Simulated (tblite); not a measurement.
# CH5B3F3N3: the cost of one run

Programs: tblite 0.8.0 and PySCF 2.14.0. All values are calculated, for the isolated system unless a continuum is named. Atoms count from 0, parts from 1.

## 1. Starting point

15 atoms, charge 0, multiplicity 1; geometry: distance geometry start.

## 2. Relaxing the cluster with GFN2-xTB

The job: settings as JSON, then the geometry in Å.

```
{"job": {"kind": "relax", "xc": "GFN2-xTB", "basis": "xTB"}, "charge": 0, "multiplicity": 1}
B     -0.144933     0.952443    -0.869065
N      1.340187     0.832857    -1.242934
B      2.178741     0.317376    -0.076302
N      1.559795    -0.590151     0.958206
B      0.196486    -1.118155     0.581500
N     -0.717139    -0.189264    -0.126258
C     -2.089938    -0.121920     0.287609
F     -2.103931     0.268571     1.620690
F     -2.824804     0.828082    -0.407220
F     -2.749776    -1.326202     0.132877
H     -0.795954     1.846765    -1.328258
H      1.435708     0.214571    -2.064905
H      3.331363     0.399814    -0.139494
H      1.563253    -0.125523     1.904008
H     -0.136663    -2.234813     0.800961
```

Method: GFN2-xTB geometry optimisation, gas phase.

Started as:

```
$ OMP_NUM_THREADS=1 python cluster_run.py task.json out
```

One launch serves the whole session: the jobs run in the order shown.

**Question.** How long does this first job take on 1 thread of Intel Xeon 6975P-C, shared host?

About 1.4 s.
